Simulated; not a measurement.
CH7AlGeO, SMILES [OH][AlH][CH2][GeH3], energies of removing a hydrogen

Program: the program's Python interface.

Notebook, run cell by cell (the value of a cell's last expression is shown):

In [1]:
```python
import dft as az
```

In [2]:
```python
BASIS = "def2-TZVP"
FUNCTIONAL = "cam_b3lyp"


def energy_of(molecule, charge=0, unpaired=0):
    calc = (
        molecule.calculation()
        .basis(gaussian=BASIS)
        .functional(FUNCTIONAL)
        .accuracy("medium")
    )
    if charge:
        calc = calc.charge(charge)
    if unpaired:
        calc = calc.spin("collinear", total=unpaired)
    report = calc.run(threads=1, backend="cpu").report
    if report["published_state_doubts"]:
        print("  doubts:", report["published_state_doubts"])
    return report["free_energy_ev"]
```

In [3]:
```python
def without(molecule, index):
    rest = az.Crystal.molecule()
    for i, site in enumerate(molecule.cartesian_sites):
        if i != index:
            rest = rest.atom(site.symbol, site.position_ang)
    return rest
```

In [4]:
```python
molecule = (
    az.Crystal.molecule()
    .atom("O", (-0.8845, 2.0666, -0.6269))
    .atom("Al", (0.309, 1.4907, 0.5574))
    .atom("C", (0.6104, -0.4611, 0.7231))
    .atom("Ge", (-0.4349, -1.4243, -0.495))
    .atom("H", (-0.4239, 2.2285, -1.4978))
    .atom("H", (1.1404, 2.541, 1.451))
    .atom("H", (1.731, -0.6783, 0.5017))
    .atom("H", (0.4643, -0.7634, 1.7706))
    .atom("H", (-1.9878, -1.117, -0.1124))
    .atom("H", (-0.2056, -0.9848, -1.9206))
    .atom("H", (-0.253, -2.955, -0.3304))
)

whole = energy_of(molecule, 0)
hydrogen = energy_of(az.Crystal.molecule().atom("H", (0, 0, 0)), 0, 1)
print(f"E(molecule) = {whole:.5f} eV, E(H) = {hydrogen:.5f} eV")
for index in [4, 5, 7]:
    radical = energy_of(without(molecule, index), 0, 1)
    print(f"H{index}: homolysis {96.485332 * (radical + hydrogen - whole):.1f} kJ/mol")
```
```text
E(molecule) = -66317.82924 eV, E(H) = -13.57334 eV
H4: homolysis 487.4 kJ/mol
H5: homolysis 358.8 kJ/mol
H7: homolysis 466.6 kJ/mol
```

What to keep in mind:
- These settings explore the input space; basis and method may be short of convergence.
- The geometry is a force-field or estimated start, not a minimum of this method, and the basis set is short of its limit. All parts are taken at fixed geometry, without zero-point energy.
- Finished in 110 s on 1 thread of Arm Neoverse V1, with other jobs on the host, peak memory 1.1 GiB.

(Lines on the test bed's own set-up are left out of the output.)
